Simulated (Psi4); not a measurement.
# UHF/aug-cc-pVDZ (density fitting with cc-pvtz-jkfit, sweep point 4) run of CH3Se (SMILES C[Se]), part 2 of 2

Psi4 1.11. Earlier steps stand in the parts before.

## 3. The quartet at the same level

calc.py

```python
import psi4

psi4.set_memory('1600 MB')
psi4.set_num_threads(1)
psi4.core.set_output_file('run.log', False)

geom = psi4.geometry("""
0 4
C     -0.119870    -0.107670     0.077530
Se     1.188810     1.063780    -0.765960
H      0.185840    -1.139970    -0.067820
H     -0.165370     0.122270     1.138470
H     -1.089400     0.061590    -0.382230
symmetry c1
""")

psi4.set_options({
    'basis': 'aug-cc-pVDZ',
    'reference': 'uhf',
    'puream': True,
    'scf_type': 'df',
    'df_basis_scf': 'cc-pvtz-jkfit',
    'maxiter': 150,
})

e_tot = psi4.energy('scf')
print('E =', round(e_tot, 9))
```

On the command line:

```sh
$ python calc.py
```

run.log:

```text
=> Loading Basis Set <=

    Name: AUG-CC-PVDZ
    Role: ORBITAL
    Keyword: BASIS

         ---------------------------------------------------------
                                   SCF
                              UHF Reference
                        1 Threads,   1525 MiB Core
         ---------------------------------------------------------

  ==> Geometry <==

    Molecular point group: c1
    Full point group: C1

    Geometry (in Angstrom), charge = 0, multiplicity = 4:

       Center              X                  Y                   Z               Mass
    ------------   -----------------  -----------------  -----------------  -----------------
         C           -1.094062425664    -0.979357051548     0.705175819223    12.000000000000
         SE           0.214617574336     0.192092948452    -0.138314180777    79.916521800000
         H           -0.788352425664    -2.011657051548     0.559825819223     1.007825032230
         H           -1.139562425664    -0.749417051548     1.766115819223     1.007825032230
         H           -2.063592425664    -0.810097051548     0.245415819223     1.007825032230

  Running in c1 symmetry.

  Rotational constants: A =      5.27624  B =      0.31537  C =      0.31536 [cm^-1]
  Rotational constants: A = 158177.59984  B =   9454.48547  C =   9454.18575 [MHz]
  Nuclear repulsion =   86.489767000142692

  Charge       = 0
  Multiplicity = 4
  Electrons    = 43
  Nalpha       = 23
  Nbeta        = 20

  ==> Algorithm <==

  SCF Algorithm Type is DF.
  DIIS enabled.
  MOM disabled.
  Fractional occupation disabled.
  Guess Type is SAD.
  Energy threshold   = 1.00e-06
  Density threshold  = 1.00e-06
  Integral threshold = 1.00e-12

  ==> Primary Basis <==

  Basis Set: AUG-CC-PVDZ
    Blend: AUG-CC-PVDZ
    Number of shells: 38
    Number of basis functions: 86
    Number of Cartesian functions: 91
    Spherical Harmonics?: true
    Max angular momentum: 2

   => Loading Basis Set <=

    Name: CC-PVTZ-JKFIT
    Role: JKFIT
    Keyword: DF_BASIS_SCF

  ==> Integral Setup <==

  DFHelper Memory: AOs need 0.023 GiB; user supplied 1.118 GiB.
  SCF_SUBTYPE=INCORE selected. In-core MEM_DF algorithm will be used.
  Using in-core AOs.

  ==> MemDFJK: Density-Fitted J/K Matrices <==

    J tasked:                   Yes
    K tasked:                   Yes
    wK tasked:                   No
    Memory [MiB]:              1144
    Algorithm:                 Core
    Schwarz Cutoff:           1E-12
    Mask sparsity (%):       0.0000
    Fitting Condition:        1E-10

   => Auxiliary Basis Set <=

  Basis Set: CC-PVTZ-JKFIT
    Blend: CC-PVTZ-JKFIT
    Number of shells: 106
    Number of basis functions: 376
    Number of Cartesian functions: 470
    Spherical Harmonics?: true
    Max angular momentum: 4

  Minimum eigenvalue in the overlap matrix is 6.6581319727E-04.
  Reciprocal condition number of the overlap matrix is 7.8007241332E-05.
    Using symmetric orthogonalization.

  ==> Pre-Iterations <==

  SCF Guess: Superposition of Atomic Densities via on-the-fly atomic UHF (no occupation information).

   -------------------------
    Irrep   Nso     Nmo
   -------------------------
     A         86      86
   -------------------------
    Total      86      86
   -------------------------

  ==> Iterations <==

                           Total Energy        Delta E     RMS |[F,P]|

   @DF-UHF iter SAD: -2435.96097910963636   -2.43596e+03   0.00000e+00
   @DF-UHF iter   1: -2439.01603774590376   -3.05506e+00   8.91138e-03 ADIIS/DIIS
   @DF-UHF iter   2: -2439.22412208574224   -2.08084e-01   2.83353e-03 ADIIS/DIIS
   @DF-UHF iter   3: -2439.25305086149592   -2.89288e-02   5.92677e-04 ADIIS/DIIS
   @DF-UHF iter   4: -2439.25709375367614   -4.04289e-03   2.90055e-04 ADIIS/DIIS
   @DF-UHF iter   5: -2439.25850262238691   -1.40887e-03   1.09812e-04 ADIIS/DIIS
   @DF-UHF iter   6: -2439.25885744869220   -3.54826e-04   4.47960e-05 DIIS
   @DF-UHF iter   7: -2439.25893929871563   -8.18500e-05   1.99235e-05 DIIS
   @DF-UHF iter   8: -2439.25896661215938   -2.73134e-05   1.28082e-05 DIIS
   @DF-UHF iter   9: -2439.25898263073395   -1.60186e-05   7.63405e-06 DIIS
   @DF-UHF iter  10: -2439.25898934120869   -6.71047e-06   3.92964e-06 DIIS
   @DF-UHF iter  11: -2439.25899069496973   -1.35376e-06   1.17165e-06 DIIS
   @DF-UHF iter  12: -2439.25899074596055   -5.09908e-08   3.64628e-07 DIIS
  Energy and wave function converged.

  ==> Post-Iterations <==

   @Spin Contamination Metric:   9.881297404E-03
   @S^2 Expected:                3.750000000E+00
   @S^2 Observed:                3.759881297E+00
   @S   Expected:                1.500000000E+00
   @S   Observed:                1.500000000E+00

    Orbital Energies [Eh]
    ---------------------

    Alpha Occupied:

       1A   -460.971662     2A    -60.765868     3A    -54.370946
       4A    -54.370946     5A    -54.366439     6A    -11.230586
       7A     -9.012247     8A     -6.748964     9A     -6.748963
      10A     -6.733286    11A     -2.726936    12A     -2.726936
      13A     -2.718374    14A     -2.717461    15A     -2.717460
      16A     -1.070978    17A     -0.903897    18A     -0.601991
      19A     -0.601949    20A     -0.537727    21A     -0.468136
      22A     -0.468098    23A     -0.150890

    Alpha Virtual:

      24A      0.033341    25A      0.053658    26A      0.053677
      27A      0.084127    28A      0.109681    29A      0.109686
      30A      0.115502    31A      0.143391    32A      0.143472
      33A      0.179926    34A      0.221624    35A      0.236223
      36A      0.236254    37A      0.285495    38A      0.285602
      39A      0.329313    40A      0.329380    41A      0.373139
      42A      0.419741    43A      0.423091    44A      0.423112
      45A      0.483680    46A      0.505685    47A      0.506547
      48A      0.506562    49A      0.560004    50A      0.598375
      51A      0.598411    52A      0.632722    53A      0.632783
      54A      0.656285    55A      0.690981    56A      0.691044
      57A      0.786387    58A      0.786584    59A      0.824148
      60A      0.951354    61A      0.951383    62A      1.007679
      63A      1.015178    64A      1.015653    65A      1.075000
      66A      1.075048    67A      1.079187    68A      1.156560
      69A      1.350848    70A      1.387179    71A      1.387322
      72A      1.761862    73A      1.762012    74A      1.867005
      75A      1.982051    76A      2.041646    77A      2.041765
      78A      2.082942    79A      2.218162    80A      2.218353
      81A      2.364003    82A      2.502223    83A      2.502563
      84A      2.833285    85A      2.929562    86A      2.929878

    Beta Occupied:

       1A   -460.963952     2A    -60.760952     3A    -54.362195
       4A    -54.359764     5A    -54.359764     6A    -11.212769
       7A     -8.995960     8A     -6.726457     9A     -6.721194
      10A     -6.721194    11A     -2.710957    12A     -2.710957
      13A     -2.708203    14A     -2.708203    15A     -2.707871
      16A     -0.966322    17A     -0.757620    18A     -0.563797
      19A     -0.563724    20A     -0.444412

    Beta Virtual:

      21A     -0.021652    22A     -0.021635    23A      0.035320
      24A      0.058885    25A      0.058906    26A      0.069965
      27A      0.120263    28A      0.128344    29A      0.128348
      30A      0.154841    31A      0.154932    32A      0.168665
      33A      0.225349    34A      0.255795    35A      0.267568
      36A      0.267585    37A      0.327615    38A      0.327736
      39A      0.377904    40A      0.377948    41A      0.392444
      42A      0.437972    43A      0.438036    44A      0.438204
      45A      0.507769    46A      0.533797    47A      0.533850
      48A      0.543081    49A      0.566876    50A      0.612740
      51A      0.612796    52A      0.649607    53A      0.649676
      54A      0.672898    55A      0.708283    56A      0.708360
      57A      0.843595    58A      0.843754    59A      0.853732
      60A      1.031146    61A      1.031594    62A      1.040789
      63A      1.053223    64A      1.053243    65A      1.097090
      66A      1.120923    67A      1.120976    68A      1.209727
      69A      1.394892    70A      1.403076    71A      1.403203
      72A      1.779576    73A      1.779723    74A      1.869988
      75A      2.003064    76A      2.050612    77A      2.050740
      78A      2.106785    79A      2.231156    80A      2.231337
      81A      2.370597    82A      2.510155    83A      2.510495
      84A      2.839492    85A      2.939178    86A      2.939499

    Final Occupation by Irrep:
              A
    DOCC [    20 ]
    SOCC [     3 ]
    NA   [    23 ]
    NB   [    20 ]

  @DF-UHF Final Energy: -2439.25899074596055

   => Energetics <=

    Nuclear Repulsion Energy =             86.4897670001426917
    One-Electron Energy =               -3565.7404658824834769
    Two-Electron Energy =                1039.9917081363796569
    Total Energy =                      -2439.2589907459610004

  UHF NO Occupations:
  HONO-2 :   21  A 1.0000000
  HONO-1 :   22  A 1.0000000
  HONO-0 :   23  A 1.0000000
  LUNO+0 :   24  A 0.0023639
  LUNO+1 :   25  A 0.0016380
  LUNO+2 :   26  A 0.0002831
  LUNO+3 :   27  A 0.0002823

Computation Completed

Properties will be evaluated at   0.000000,   0.000000,   0.000000 [a0]

Properties computed using the SCF density matrix

 Multipole Moments:

 ------------------------------------------------------------------------------------
     Multipole            Electronic (a.u.)      Nuclear  (a.u.)        Total (a.u.)
 ------------------------------------------------------------------------------------

 L = 1.  Multiply by 2.5417464519 to convert [e a0] to [Debye]
 Dipole X            :          6.0536177           -6.1583988           -0.1047812
 Dipole Y            :          5.4164104           -5.5107309           -0.0943205
 Dipole Z            :         -3.9001656            3.9679151            0.0677495
 Magnitude           :                                                    0.1564143

 ------------------------------------------------------------------------------------

	total time  =          1 seconds =       0.02 minutes
```

On the terminal:

```text
E = -2439.258990746
```

Wall time 2.4 s (1 thread of INTEL XEON PLATINUM 8581C at 2.30GHz (Emerald Rapids), shared host); peak memory 0.3 GiB.

## 4. What came out

The summary covers parts 1 to 2.

Level: UHF/aug-cc-pVDZ (density fitting with cc-pvtz-jkfit, sweep point 4).

| quantity | value |
| --- | --- |
| doublet: total energy | -2439.41694 Eh |
| doublet: dipole moment | 1.68 D |
| doublet: HOMO energy (highest over α and β) | -8.84 eV |
| doublet: LUMO energy (lowest over α and β) | 0.16 eV |
| doublet: ⟨S²⟩ | 0.761 |
| quartet: total energy | -2439.25899 Eh |
| quartet: dipole moment | 0.40 D |
| quartet: HOMO energy (highest over α and β) | -4.11 eV |
| quartet: LUMO energy (lowest over α and β) | -0.59 eV |
| quartet: ⟨S²⟩ | 3.760 |
| vertical energy of the quartet above the doublet | 4.298 eV |

In words: At this shape the quartet lies 4.30 eV (99 kcal/mol) above the doublet.
